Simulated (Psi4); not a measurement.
# CH2I (SMILES [CH2]I): UCCSD(T)/def2-SVP (core potential, sweep point 6)

Aim: the vertical doublet–quartet gap of CH2I at UCCSD(T)/def2-SVP (core potential, sweep point 6), from 2 runs. 

The calculation is run with Psi4 1.11.

4 further runs of the same task are left out: 4 set aside as unsound or not needed.

## Step 1: The molecule

CH2I: 4 atoms, total charge 0, spin state doublet. SMILES: `[CH2]I`. Geometry: relaxed at PBE0-D4/def2-TZVP.

Bond lengths: C1–I2 2.029 Å, C1–H3 1.079 Å, C1–H4 1.079 Å. Angles: I2–C1–H3 118.4°, I2–C1–H4 118.4°, H3–C1–H4 123.2°.

## Step 2: The energy at UCCSD(T)/def2-SVP (core potential, sweep point 6)

Input file job.py:

```python
import psi4

psi4.set_memory(1600000000)
psi4.set_num_threads(1)
psi4.core.set_output_file('psi4.out', False)

molecule = psi4.geometry("""
0 2
C     -0.070900    -0.169000    -0.184000
I      0.615100     1.076500     1.262900
H     -0.769400     0.220900    -0.907400
H      0.280600    -1.188700    -0.191800
symmetry c1
""")

psi4.set_options({
    'reference': 'uhf',
    'puream': True,
    'scf_type': 'pk',
    'num_frozen_docc': 5,
    'd_convergence': 1e-08,
    'e_convergence': 1e-08,
    'maxiter': 150,
})

e, wfn = psi4.energy("ccsd(t)/def2-SVP", molecule=molecule, return_wfn=True)
print(f'total energy {e:.8f} hartree = {e * 27.211386:.5f} eV')
```

The run is started by

```sh
python job.py
```

psi4.out:

```text
[...]
    !!!  WARNING: ECP capability is in beta. Please check occupations closely.  !!!
[...]
  Running in c1 symmetry.
[...]
  Nuclear repulsion =   55.047765745388432
[...]
  Multiplicity = 2
[...]
  Nalpha       = 17
  Nbeta        = 16
[...]
    Number of basis functions: 50
[...]
   @UHF iter   1:  -335.45386498772524   -3.69864e+00   7.84069e-03 DIIS/ADIIS
[...]
   @UHF iter  15:  -335.59805995643876   -2.78533e-12   5.86929e-09 DIIS
[...]
   @S^2 Observed:                7.713475839E-01
[...]
    Orbital Energies [Eh]
    ---------------------
    Alpha Occupied:
       1A    -11.294280     2A     -7.740116     3A     -5.595947
       4A     -5.585569     5A     -5.584133     6A     -2.292832
       7A     -2.287482     8A     -2.286170     9A     -2.274508
      10A     -2.274491    11A     -1.010008    12A     -0.835620
      13A     -0.633240    14A     -0.509372    15A     -0.475766
      16A     -0.370099    17A     -0.334449
    Alpha Virtual:
      18A      0.112063    19A      0.219640    20A      0.239774
      21A      0.435001    22A      0.510281    23A      0.551320
      24A      0.565880    25A      0.579319    26A      0.581855
[...]
  @UHF Final Energy:  -335.59805995643876
   => Energetics <=
    Nuclear Repulsion Energy =             55.0477657453884319
    One-Electron Energy =                -679.1114689593341609
    Two-Electron Energy =                 288.4656432575069402
    Total Energy =                       -335.5980599564387603
  UHF NO Occupations:
  HONO-2 :   15  A 1.9978027
  HONO-1 :   16  A 1.9938851
[...]
 Multipole Moments:
 ------------------------------------------------------------------------------------
     Multipole            Electronic (a.u.)      Nuclear  (a.u.)        Total (a.u.)
 ------------------------------------------------------------------------------------
 L = 1.  Multiply by 2.5417464519 to convert [e a0] to [Debye]
 Dipole X            :          6.4765476           -6.6170130           -0.1404654
 Dipole Y            :         11.7586038          -12.0135267           -0.2549229
 Dipole Z            :         13.6594767          -13.9555043           -0.2960276
 Magnitude           :                                                    0.4151488
[...]
      * MP2 total energy                      = -335.834861400305272
[...]
      * CCSD total energy                     = -335.860362913611766
[...]
      * CCSD(T) total energy                     = -335.867045230601832
```

The script printed:

```text
total energy -335.86704523 hartree = -9139.40781 eV
```

It took 14 s on 1 thread of Intel Xeon Platinum 8488C (Sapphire Rapids), shared host; peak memory 0.23 GiB.

## Step 3: The quartet at the same level

Input file ch2i.py:

```python
import psi4

psi4.set_memory(1600000000)
psi4.set_num_threads(1)
psi4.core.set_output_file('psi4.out', False)

geom = psi4.geometry("""
0 4
C     -0.070900    -0.169000    -0.184000
I      0.615100     1.076500     1.262900
H     -0.769400     0.220900    -0.907400
H      0.280600    -1.188700    -0.191800
symmetry c1
""")

options = {'reference': 'uhf', 'puream': True, 'scf_type': 'pk', 'num_frozen_docc': 5, 'd_convergence': 1e-08, 'e_convergence': 1e-08, 'maxiter': 150}
psi4.set_options(options)

energy_value = psi4.energy('ccsd(t)/def2-SVP')
print(f'ccsd(t)/def2-SVP energy: {energy_value:.10f} Eh')
```

The run is started by

```sh
python ch2i.py
```

psi4.out:

```text
[...]
    !!!  WARNING: ECP capability is in beta. Please check occupations closely.  !!!
[...]
  Running in c1 symmetry.
[...]
  Nuclear repulsion =   55.047765745388432
[...]
  Multiplicity = 4
[...]
  Nalpha       = 18
  Nbeta        = 15
[...]
    Number of basis functions: 50
[...]
   @UHF iter   1:  -335.21704715251161   -3.46182e+00   9.39799e-03 DIIS/ADIIS
[...]
   @UHF iter  19:  -335.42587477292119   -3.75167e-12   5.74684e-09 DIIS
[...]
   @S^2 Observed:                3.772865128E+00
[...]
    Orbital Energies [Eh]
    ---------------------
    Alpha Occupied:
       1A    -11.221764     2A     -7.783899     3A     -5.645582
       4A     -5.628382     5A     -5.621607     6A     -2.338901
       7A     -2.333006     8A     -2.327256     9A     -2.316036
      10A     -2.314378    11A     -1.038625    12A     -0.872093
      13A     -0.613324    14A     -0.561292    15A     -0.476452
      16A     -0.464569    17A     -0.345826    18A     -0.194136
    Alpha Virtual:
      19A      0.220179    20A      0.246331    21A      0.401709
      22A      0.473145    23A      0.520444    24A      0.523287
      25A      0.535034    26A      0.538776    27A      0.542610
[...]
  @UHF Final Energy:  -335.42587477292119
   => Energetics <=
    Nuclear Repulsion Energy =             55.0477657453884319
    One-Electron Energy =                -678.4069528231036657
    Two-Electron Energy =                 287.9333123047940148
    Total Energy =                       -335.4258747729211905
  UHF NO Occupations:
  HONO-2 :   16  A 1.0000000
  HONO-1 :   17  A 1.0000000
[...]
 Multipole Moments:
 ------------------------------------------------------------------------------------
     Multipole            Electronic (a.u.)      Nuclear  (a.u.)        Total (a.u.)
 ------------------------------------------------------------------------------------
 L = 1.  Multiply by 2.5417464519 to convert [e a0] to [Debye]
 Dipole X            :          6.5959694           -6.6170130           -0.0210436
 Dipole Y            :         11.9754510          -12.0135267           -0.0380757
 Dipole Z            :         13.9113350          -13.9555043           -0.0441693
 Magnitude           :                                                    0.0619961
[...]
      * MP2 total energy                      = -335.644424275635345
[...]
      * CCSD total energy                     = -335.672179053386230
[...]
      * CCSD(T) total energy                     = -335.677738232295667
```

The script printed:

```text
ccsd(t)/def2-SVP energy: -335.6777382323 Eh
```

Run time: 14 s. Hardware: 1 thread of Intel Xeon Platinum 8488C (Sapphire Rapids), shared host; peak memory 0.23 GiB.

## Step 4: What came out

Level: UCCSD(T)/def2-SVP (core potential, sweep point 6), 5 core orbitals frozen.

| quantity | value |
| --- | --- |
| doublet: total energy | -335.86705 Eh |
| doublet: HOMO energy (Hartree–Fock orbitals) (highest over α and β) | -9.10 eV |
| doublet: LUMO energy (Hartree–Fock orbitals) (lowest over α and β) | 2.89 eV |
| doublet: correlation energy (5 core orbitals frozen) | -269.0 mEh |
| doublet: (T) correction | -6.68 mEh |
| doublet: ⟨S²⟩ of the reference determinant | 0.771 |
| doublet: T1 diagnostic | 0.021 |
| quartet: total energy | -335.67774 Eh |
| quartet: HOMO energy (Hartree–Fock orbitals) (highest over α and β) | -5.28 eV |
| quartet: LUMO energy (Hartree–Fock orbitals) (lowest over α and β) | -1.37 eV |
| quartet: correlation energy (5 core orbitals frozen) | -251.9 mEh |
| quartet: (T) correction | -5.56 mEh |
| quartet: ⟨S²⟩ of the reference determinant | 3.773 |
| quartet: T1 diagnostic | 0.018 |
| vertical energy of the quartet above the doublet | 5.151 eV |

In words: At this shape the quartet lies 5.15 eV (119 kcal/mol) above the doublet. The triples (doublet) make up 2.5 % of the correlation energy. The triples (quartet) make up 2.2 % of the correlation energy.
